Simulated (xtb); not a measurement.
# C2BrClS (SMILES S=C=C(Cl)Br): GFN0-xTB

What is the vertical singlet–triplet gap of C2BrClS at GFN0-xTB? 

The calculation is run with xtb 6.7.1.

7 further runs of the same task are left out: 7 set aside as unsound or not needed.

## Step 1: Starting point

The species is C2BrClS (5 atoms), meant as a singlet with charge 0. As SMILES, `S=C=C(Cl)Br`. The coordinates come from a GFN2-xTB relaxation.

Bond lengths: S1–C2 1.553 Å, C2–C3 1.303 Å, C3–Cl4 1.733 Å, C3–Br5 1.911 Å. Angles: S1–C2–C3 179.2°, C2–C3–Cl4 123.3°, C2–C3–Br5 119.6°, Cl4–C3–Br5 117.1°.

## Step 2: Energy and gradient at GFN0-xTB

Contents of .CHRG:

```
0
```

Contents of .UHF:

```
0
```

Contents of coord:

```
$coord
      0.741018305250     -3.491231220724      2.807792870491  s
      0.200103099337     -1.266664524075      0.972944392525  c
     -0.222345175823      0.614368860377     -0.558073919124  c
     -2.807906254059      0.756381778643     -2.563602460667  cl
      2.089148922558      3.387145105779     -0.659079780486  br
$end
```

Launch:

```
xtb --gfn 0 --grad -- coord > run.log 2> xtb.err
```

The program printed:

```text
* xtb version 6.7.1
[...]
          :  # basis functions                  38          :
[...]
          :  # electrons                        28          :
[...]
 Zeroth order Hamiltonian       ...        0 min,  0.000 sec ( 13.638%)
[...]
         ::                     SUMMARY                     ::
         :::::::::::::::::::::::::::::::::::::::::::::::::::::
         :: total energy             -15.333589331107 Eh    ::
         :: gradient norm              0.011451530589 Eh/a0 ::
         :: HOMO-LUMO gap              1.505433928494 eV    ::
         ::.................................................::
         :: H0 energy                -15.426271007776 Eh    ::
         :: repulsion energy           0.109279438694 Eh    ::
         :: electrostat energy        -0.014649405821 Eh    ::
         :: -> Gsolv                   0.000000000000 Eh    ::
         ::    -> Gsasa                0.000000000000 Eh    ::
         ::    -> Gshift               0.000000000000 Eh    ::
         :: dispersion energy         -0.001948356204 Eh    ::
         :: short-range corr.          0.000000000000 Eh    ::
         :: add. restraining           0.000000000000 Eh    ::
         :: total charge              -0.000000000000 e     ::
         :::::::::::::::::::::::::::::::::::::::::::::::::::::
[...]
        14        2.0000           -0.3721253             -10.1260 (HOMO)
        15                         -0.3168016              -8.6206 (LUMO)
[...]
     #   Z          covCN         q      C6AA      α(0)
     1  16 s        0.989     0.042   137.265    19.820
     2   6 c        2.116    -0.036    32.430     9.191
     3   6 c        2.801     0.274    23.631     7.938
     4  17 cl       1.085    -0.098   100.260    15.307
     5  35 br       1.181    -0.181   185.635    21.983
[...]
     #   Z sym  total        # sym  WBO       # sym  WBO       # sym  WBO
 ---------------------------------------------------------------------------
     1  16 s    2.416 --     2 c    2.034     3 c    0.199     5 br   0.104
     2   6 c    3.890 --     1 s    2.034     3 c    1.688
     3   6 c    3.850 --     2 c    1.688     5 br   0.990     4 cl   0.973
                             1 s    0.199
     4  17 cl   1.206 --     3 c    0.973
     5  35 br   1.265 --     3 c    0.990     1 s    0.104
 ---------------------------------------------------------------------------
[...]
          | TOTAL ENERGY              -15.333589331107 Eh   |
          | GRADIENT NORM               0.011451530589 Eh/α |
          | HOMO-LUMO GAP               1.505433928494 eV   |
           -------------------------------------------------
[...]
```

Standard error:

```text
normal termination of xtb
```

Wall time 0.029 s (1 thread of Intel Xeon Platinum 8488C (Sapphire Rapids), shared host).

## Step 3: The triplet at the same level

Contents of xtb.inp:

```
$chrg 0
$spin 2
$end
```

Contents of input.xyz:

```xyz
5

S      0.392130    -1.847480     1.485820
C      0.105890    -0.670290     0.514860
C     -0.117660     0.325110    -0.295320
Cl    -1.485880     0.400260    -1.356600
Br     1.105530     1.792400    -0.348770
```

Launch:

```
xtb input.xyz --input xtb.inp --grad --gfn 0 > input.out
```

The program printed:

```text
* xtb version 6.7.1
[...]
          :  # basis functions                  38          :
[...]
          :  # electrons                        28          :
[...]
 Zeroth order Hamiltonian       ...        0 min,  0.000 sec ( 13.256%)
[...]
         ::                     SUMMARY                     ::
         :::::::::::::::::::::::::::::::::::::::::::::::::::::
         :: total energy             -15.278265652222 Eh    ::
         :: gradient norm              0.039729452105 Eh/a0 ::
         :: HOMO-LUMO gap              1.728672091106 eV    ::
         ::.................................................::
         :: H0 energy                -15.370947328895 Eh    ::
         :: repulsion energy           0.109279438697 Eh    ::
         :: electrostat energy        -0.014649405821 Eh    ::
         :: -> Gsolv                   0.000000000000 Eh    ::
         ::    -> Gsasa                0.000000000000 Eh    ::
         ::    -> Gshift               0.000000000000 Eh    ::
         :: dispersion energy         -0.001948356204 Eh    ::
         :: short-range corr.          0.000000000000 Eh    ::
         :: add. restraining           0.000000000000 Eh    ::
         :: total charge               0.000000000000 e     ::
         :::::::::::::::::::::::::::::::::::::::::::::::::::::
[...]
        15        1.0000           -0.3168016              -8.6206 (HOMO)
        16                         -0.2532741              -6.8919 (LUMO)
[...]
     #   Z          covCN         q      C6AA      α(0)
     1  16 S        0.989     0.042   137.265    19.820
     2   6 C        2.116    -0.036    32.430     9.191
     3   6 C        2.801     0.274    23.631     7.938
     4  17 Cl       1.085    -0.098   100.260    15.307
     5  35 Br       1.181    -0.181   185.635    21.983
[...]
     #   Z sym  total        # sym  WBO       # sym  WBO       # sym  WBO
 ---------------------------------------------------------------------------
     1  16 S    2.389 --     2 C    1.966     3 C    0.164     5 Br   0.161
     2   6 C    3.749 --     1 S    1.966     3 C    1.583     5 Br   0.129
     3   6 C    3.836 --     2 C    1.583     5 Br   1.047     4 Cl   1.042
                             1 S    0.164
     4  17 Cl   1.352 --     3 C    1.042     5 Br   0.139
     5  35 Br   1.476 --     3 C    1.047     1 S    0.161     4 Cl   0.139
                             2 C    0.129
 ---------------------------------------------------------------------------
[...]
          | TOTAL ENERGY              -15.278265652222 Eh   |
          | GRADIENT NORM               0.039729452105 Eh/α |
          | HOMO-LUMO GAP               1.728672091106 eV   |
           -------------------------------------------------
[...]
```

Standard error:

```text
normal termination of xtb
```

It took 0.029 s on 1 thread of Intel Xeon Platinum 8488C (Sapphire Rapids), shared host.

## Step 4: Results

Level: GFN0-xTB.

| quantity | value |
| --- | --- |
| singlet: total energy | -15.33359 Eh |
| singlet: dipole moment | 0.49 D |
| singlet: HOMO energy | -10.13 eV |
| singlet: LUMO energy | -8.62 eV |
| singlet: HOMO–LUMO gap | 1.51 eV |
| singlet: dispersion energy | -5.12 kJ/mol |
| singlet: largest force on an atom | 0.495 eV/Å |
| singlet: mean polarisability (D4 model) | 74.2 bohr³ |
| triplet: total energy | -15.27827 Eh |
| triplet: dipole moment | 2.34 D |
| triplet: HOMO energy (partly filled) | -8.62 eV |
| triplet: LUMO energy | -6.89 eV |
| triplet: dispersion energy | -5.12 kJ/mol |
| triplet: largest force on an atom | 1.717 eV/Å |
| triplet: mean polarisability (D4 model) | 74.2 bohr³ |
| vertical energy of the triplet above the singlet | 1.505 eV |

What this shows: The method runs without spin polarisation, so open shells lack the exchange term that lowers high spin: such gaps come out too high and can have the wrong sign. The largest force (singlet) is 0.49 eV/Å: the shape isn't a stationary point for this species at this level. At this shape the triplet lies 1.51 eV (35 kcal/mol) above the singlet.
